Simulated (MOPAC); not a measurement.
**BSiH5TeO2 (SMILES BO[SiH](O)[TeH]) in MOPAC**

Aim: vibrational wavenumbers of BSiH5TeO2.

Program for the calculation: MOPAC 23.2.5.

1 further run of the same task is left out (set aside as unsound or not needed).

## (1) The molecule

BSiH5TeO2 has 10 atoms, charge 0, and is taken as a singlet. SMILES: `BO[SiH](O)[TeH]`. All atoms were displaced at random from a relaxed shape.

Bond lengths: B1–O2 1.687 Å, O2–Si3 1.824 Å, Si3–O4 1.817 Å, Si3–Te5 2.237 Å, B1–H6 1.276 Å, O4–H9 1.014 Å. Angles: B1–O2–Si3 97.7°, O2–Si3–O4 99.5°, O2–Si3–Te5 115.6°, O4–Si3–Te5 111.9°, O2–B1–H6 128.7°, Si3–O4–H9 99.5°. A long bond or contact: B1–H7 1.426 Å.

## (2) The input as written

The input, run.mop:

```
FORCE SINGLET THERMO EPS=37.2 ITRY=66 PM6 THREADS=1 AUX(PRECISION=6)
frequencies of BH5O2SiTe

B     0.000000  0    0.000000  0    0.000000  0   0   0   0
O     1.687328  1    0.000000  0    0.000000  0   1   0   0
Si    1.824387  1   97.729560  1    0.000000  0   2   1   0
O     1.817138  1   99.481830  1 -167.807900  1   3   2   1
Te    2.237120  1  111.939320  1  122.658450  1   3   4   2
H     1.275573  1  128.658810  1 -104.532850  1   1   2   3
H     1.425756  1  115.899690  1  147.523150  1   1   6   2
H     1.749427  1  115.419270  1 -116.258340  1   3   4   2
H     1.014306  1   99.483820  1   58.974390  1   4   3   8
H     2.323254  1   91.750990  1   50.352610  1   5   3   8
```

Started as:

```
$ mopac run.mop
```

run.out:

```text
MOPAC v23.2.5
PM6 CALCULATION RESULTS

 *  PM6        - The PM6 Hamiltonian to be used
 *  SINGLET    - SPIN STATE DEFINED AS A SINGLET
 *  EPS=37.2   - USE COSMO IMPLICIT SOLVATION MODEL
 *  FORCE      - FORCE CALCULATION SPECIFIED
 *  THREADS=1  - MULTI-THREADING NOT USED
 *  ITRY=      - DO A MAXIMUM OF    66 ITERATIONS FOR SCF
 *  AUX        - OUTPUT AUXILIARY INFORMATION
 *  THERMO     - THERMODYNAMIC QUANTITIES TO BE CALCULATED
FORCE SINGLET THERMO EPS=37.2 ITRY=66 PM6 THREADS=1 AUX(PRECISION=6)
 frequencies of BH5O2SiTe

  ATOM    CHEMICAL      BOND LENGTH      BOND ANGLE     TWIST ANGLE
 NUMBER    SYMBOL       (ANGSTROMS)      (DEGREES)       (DEGREES)
   (I)                     NA:I           NB:NA:I       NC:NB:NA:I       NA    NB    NC
     1       B          0.00000000       0.0000000       0.0000000        0     0     0
     2       O          1.68732800  *    0.0000000       0.0000000        1     0     0
     3      Si          1.82438700  *   97.7295600  *    0.0000000        2     1     0
     4       O          1.81713800  *   99.4818300  * -167.8079000  *     3     2     1
     5      Te          2.23712000  *  111.9393200  *  122.6584500  *     3     4     2
     6       H          1.27557300  *  128.6588100  * -104.5328500  *     1     2     3
     7       H          1.42575600  *  115.8996900  *  147.5231500  *     1     6     2
     8       H          1.74942700  *  115.4192700  * -116.2583400  *     3     4     2
     9       H          1.01430600  *   99.4838200  *   58.9743900  *     4     3     8
    10       H          2.32325400  *   91.7509900  *   50.3526100  *     5     3     8

          CARTESIAN COORDINATES

    NO.       ATOM           X           Y           Z

     1         B          0.0000      0.0000      0.0000
     2         O          1.6873      0.0000      0.0000
     3        Si          1.9327      1.8078      0.0000
     4         O          3.7089      1.8688     -0.3785
     5        Te          1.4512      2.8488      1.9207
     6         H         -0.7968     -0.2499      0.9642
     7         H         -0.4559     -0.3750     -1.2978
     8         H          0.8833      2.5212     -1.2043
     9         H          3.8281      2.8728     -0.4599
    10         H         -0.8238      2.4725      1.6370

           Empirical Formula: H5 O2 B Si Te  =    10 atoms

      MOLECULAR POINT GROUP   :   C1

 SINGLET STATE CALCULATION

      RHF CALCULATION, NO. OF DOUBLY OCCUPIED LEVELS = 15

          HEAT OF FORMATION =     -92.687171 KCALS/MOLE

          CARTESIAN COORDINATE DERIVATIVES

   NUMBER  ATOM         X            Y            Z

     1       B    -15.739111    90.667924    73.899500
     2       O    111.087868   -87.009866    -2.308434
     3      Si    -11.870446    64.562432    87.208624
     4       O     63.052906   -20.816542    -7.881737
     5      Te     86.315900   -16.463522   -38.493528
     6       H    -47.571028   -25.688471    27.637091
     7       H    -38.126779   -37.501741   -87.182601
     8       H    -50.638890    37.839089   -48.592215
     9       H    -18.313132     9.013905     6.530341
    10       H    -78.197288   -14.603207   -10.817042

 DIPOLE           X         Y         Z       TOTAL
 POINT-CHG.   -10.801     3.676    -0.741    11.434
 HYBRID         1.699    -0.212     0.326     1.743
 SUM           -9.102     3.463    -0.415     9.748

          GRADIENT NORM = 294.69338

 THE GEOMETRY IS NOT AT A STATIONARY POINT ON THE POTENTIAL ENERGY SURFACE

 EITHER ADD 'LET' OR OPTIMIZE THE GEOMETRY SO THAT THE GEOMETRY IS AT A STATIONARY POINT.
 (FOR A TRANSITION STATE, USE 'TS', FOR A GROUND STATE DO A NORMAL GEOMETRY OPTIMIZATION)

          Gradient in FORCE is too large, geometry is not at a stationary point on the P.E.S.

 *                                                                                     *
 *     Error and normal termination messages reported in this calculation              *
 *                                                                                     *
 * Gradient in FORCE is too large, geometry is not at a stationary point on the P.E.S. *
 * JOB ENDED NORMALLY                                                                  *
 *                                                                                     *

 TOTAL JOB TIME:             0.03 SECONDS

 == MOPAC DONE ==
```

It took 0.04 s on 1 thread of Arm Neoverse N1, shared host.

## (3) What went wrong

The job stopped with an error part of the way.

The cause is that vibrations are asked for away from a stationary point.
